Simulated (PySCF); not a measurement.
# GaCl (SMILES [Cl][Ga]): levels of theory compared

We compute a comparison of 5 runs (HF/def2-SVP, PBE0/6-31G, B3LYP/6-31G*, PBE0/def2-SVP) of GaCl. The job is set up through a Python script.

Program for the calculation: PySCF 2.14.0.

## (1) The system as given

The species is GaCl (2 atoms), meant as a singlet with charge 0. SMILES: `[Cl][Ga]`. The coordinates come from a PBE0-D4/def2-TZVP relaxation.

Bond lengths: Cl1–Ga2 2.216 Å.

## (2) Energy and gradient at HF/def2-SVP (run 1)

Input file input.py:

```python
# ClGa
from pyscf import gto, scf

mol = gto.M(
    atom='''
Cl     0.000000     0.000000    -0.044522
Ga     0.000000     0.000000     4.142582
''',
    unit='bohr',
    max_memory=1860,
    spin=0,
    verbose=4,
    charge=0,
    basis='def2-svp',
)

hf = scf.RHF(mol)
hf.conv_tol = 1e-10
hf.kernel()
if not hf.converged:
    hf = hf.newton().run(hf.mo_coeff, hf.mo_occ)

etot = hf.e_tot
print('E = %.10f Eh' % etot)
grad = hf.nuc_grad_method().kernel()
hf.analyze()
```

The run is started by

```
OMP_NUM_THREADS=1 python input.py
```

Standard output:

```text
PySCF version 2.14.0

[... 72 lines left out ...]
DFT Exchange-Correlation Energy =     -101.147315288710615
[... 11 lines left out ...]
MO #10  energy= -7.98799224303889  occ= 2
[... 9 lines left out ...]
MO #20  energy= -1.03806263304402  occ= 2
[... 9 lines left out ...]
MO #30  energy= 0.413590458164801  occ= 0
[... 9 lines left out ...]
MO #40  energy= 1.10755077810458   occ= 0
[... 9 lines left out ...]
MO #50  energy= 2.4656351541702    occ= 0
[... 55 lines left out ...]
Dipole moment(X, Y, Z, Debye): -0.00000,  0.00000,  2.15970
```

Wall time 1.9 s (1 thread of AMD EPYC 7R43 (Zen 3), shared host); peak memory 0.12 GiB.

## (3) Energy and gradient at PBE0/6-31G (run 2)

Input file run.py:

```python
import pyscf.grad
from pyscf import gto, dft

mol = gto.M(
    atom='''
Cl     0.000000     0.000000    -0.044522
Ga     0.000000     0.000000     4.142582
''',
    max_memory=1860,
    unit='bohr',
    verbose=3,
    basis='6-31g',
    charge=0,
)

mf = dft.RKS(mol, xc='pbe0')
mf.grids.level = 5
mf.conv_tol = 1e-10
mf.kernel()
if not mf.converged:
    mf = mf.newton().run(mf.mo_coeff, mf.mo_occ)

e_final = mf.e_tot
print('E(%s) = %.9f' % ('PBE0', e_final))
grad = mf.Gradients().kernel()
dip = mf.dip_moment()
pop, q = mf.mulliken_pop()
```

The run is started by

```
OMP_NUM_THREADS=1 python run.py
```

Standard output:

```text
converged SCF energy = -2384.33322261179
E(PBE0) = -2384.333222612
--------------- RKS gradients ---------------
         x                y                z
0 Cl    -0.0000000000     0.0000000000     0.0203372461
1 Ga    -0.0000000000     0.0000000000    -0.0203398470
----------------------------------------------
Dipole moment(X, Y, Z, Debye):  0.00000,  0.00000,  2.99022
 ** Mulliken pop  **
pop of  0 Cl 1s           1.99969
pop of  0 Cl 2s           1.99721
pop of  0 Cl 3s           1.38852
pop of  0 Cl 4s           0.59364
pop of  0 Cl 2px          1.99178
pop of  0 Cl 2py          1.99178
pop of  0 Cl 2pz          1.99096
pop of  0 Cl 3px          1.21869
pop of  0 Cl 3py          1.21869
pop of  0 Cl 3pz          1.16379
pop of  0 Cl 4px          0.68859
pop of  0 Cl 4py          0.68859
pop of  0 Cl 4pz          0.46366
pop of  1 Ga 1s           1.99999
pop of  1 Ga 2s           1.99980
pop of  1 Ga 3s           1.99960
pop of  1 Ga 4s           1.72060
pop of  1 Ga 5s           0.28062
pop of  1 Ga 2px          1.99977
pop of  1 Ga 2py          1.99977
pop of  1 Ga 2pz          1.99977
pop of  1 Ga 3px          1.99525
pop of  1 Ga 3py          1.99525
pop of  1 Ga 3pz          1.99595
pop of  1 Ga 4px          0.08746
pop of  1 Ga 4py          0.08746
pop of  1 Ga 4pz          0.42699
pop of  1 Ga 5px          0.01933
pop of  1 Ga 5py          0.01933
pop of  1 Ga 5pz         -0.01274
pop of  1 Ga 3dxy         1.37210
pop of  1 Ga 3dyz         1.37230
pop of  1 Ga 3dz^2        1.36722
pop of  1 Ga 3dxz         1.37230
pop of  1 Ga 3dx2-y2      1.37210
pop of  1 Ga 4dxy         0.62790
pop of  1 Ga 4dyz         0.62684
pop of  1 Ga 4dz^2        0.62475
pop of  1 Ga 4dxz         0.62684
pop of  1 Ga 4dx2-y2      0.62790
 ** Mulliken atomic charges  **
charge of    0Cl =     -0.39556
charge of    1Ga =      0.39556
```

Run time: 5.1 s. Hardware: 1 thread of AMD EPYC 7R43 (Zen 3), shared host; peak memory 0.44 GiB.

Run 3 isn't shown in full; the table further down has it.

## (4) Energy and gradient at PBE0/def2-SVP (run 4)

Input file mol.xyz:

```xyz
2
ClGa
Cl     0.000000     0.000000    -0.023560
Ga     0.000000     0.000000     2.192160
```

Input file calc.py:

```python
from pyscf import gto, dft

molecule = gto.Mole()
molecule.atom = 'mol.xyz'
molecule.verbose = 4
molecule.max_memory = 1860
molecule.basis = 'def2-svp'
molecule.build()

myscf = dft.RKS(molecule, xc='pbe0')
myscf.grids.level = 5
myscf.conv_tol = 1e-10
myscf.kernel()
if not myscf.converged:
    myscf = myscf.newton().run(myscf.mo_coeff, myscf.mo_occ)

energy = myscf.e_tot
print('Final energy', energy)
grad = myscf.nuc_grad_method().kernel()
dip = myscf.dip_moment()
pop, q = myscf.mulliken_pop()
```

The run is started by

```
OMP_NUM_THREADS=1 python calc.py
```

Standard output:

```text
PySCF version 2.14.0

[... 67 lines left out ...]
converged SCF energy = -2384.32194761521
Final energy -2384.321947615215
[... 9 lines left out ...]
Dipole moment(X, Y, Z, Debye): -0.00000,  0.00000,  2.02562
[... 53 lines left out ...]
charge of    1Ga =      0.32374
```

It took 4.2 s on 1 thread of AMD EPYC 7R43 (Zen 3), shared host; peak memory 0.51 GiB.

## (5) Energy and gradient at B3LYP/6-31G(d) (Cartesian functions) (run 5)

Input file run.py:

```python
import pyscf.grad
from pyscf import gto, dft

molecule = gto.M(
    atom=[
    ('Cl', (-0.000000, 0.000000, -0.023560)),
    ('Ga', (0.000000, -0.000000, 2.192160)),
],
    basis='6-31g*',
    spin=0,
    verbose=4,
    cart=True,
    max_memory=1860,
)

calc0 = dft.RKS(molecule, xc='b3lyp')
calc0.conv_tol = 1e-10
calc0.grids.level = 5
calc0.kernel()
if not calc0.converged:
    calc0 = calc0.newton().run(calc0.mo_coeff, calc0.mo_occ)

e_tot = calc0.e_tot
print(f'total energy: {e_tot:.8f} hartree')
grad = calc0.Gradients().kernel()
dip = calc0.dip_moment()
pop, q = calc0.mulliken_pop()
```

The run is started by

```
OMP_NUM_THREADS=1 python run.py
```

Standard output:

```text
PySCF version 2.14.0

[... 71 lines left out ...]
converged SCF energy = -2384.89883378763
total energy: -2384.89883379 hartree
[... 9 lines left out ...]
Dipole moment(X, Y, Z, Debye):  0.00000, -0.00000,  2.35751
[... 57 lines left out ...]
charge of    1Ga =      0.25051
```

Run time: 6.9 s. Hardware: 1 thread of AMD EPYC 7R43 (Zen 3), shared host; peak memory 0.54 GiB.

## (6) All runs side by side

| run | level | integration grid | Cartesian functions | energy (Eh) | dipole moment (D) | HOMO energy (eV) | LUMO energy (eV) | wall time |
| --- | --- | --- | --- | --- | --- | --- | --- | --- |
| 1 | HF/def2-SVP | – | no | -2382.425930 | 2.16 | -9.45 | 1.05 | 1.9 s |
| 2 | PBE0/6-31G | 5 | no | -2384.333223 | 2.99 | -7.48 | -1.80 | 5.1 s |
| 3 | B3LYP/6-31G* (spherical functions) | 5 | no | -2384.890768 | 2.35 | -7.38 | -1.95 | 6.6 s |
| 4 | PBE0/def2-SVP | 5 | no | -2384.321948 | 2.03 | -7.39 | -1.58 | 4.2 s |
| 5 | B3LYP/6-31G* (Cartesian functions) | 5 | yes | -2384.898834 | 2.36 | -7.37 | -1.93 | 6.9 s |

## (7) Outcome

| quantity | value |
| --- | --- |
| run 5: total energy | -2384.89883 Eh |
| run 5: dipole moment | 2.36 D |
| run 5: HOMO energy | -7.37 eV |
| run 5: LUMO energy | -1.93 eV |
| run 5: HOMO–LUMO gap | 5.44 eV |
| run 5: largest force on an atom | 0.465 eV/Å |

**Reading.** The dipole moment (its size) runs from 2.03 D (PBE0/def2-SVP) to 2.99 D (PBE0/6-31G). The HOMO–LUMO gap runs from 5.44 eV (B3LYP/6-31G*) to 10.50 eV (HF/def2-SVP). The two ends differ in method and basis. Totals of different functionals can't be ranked against each other. All runs together took 25 s, the longest 6.9 s.
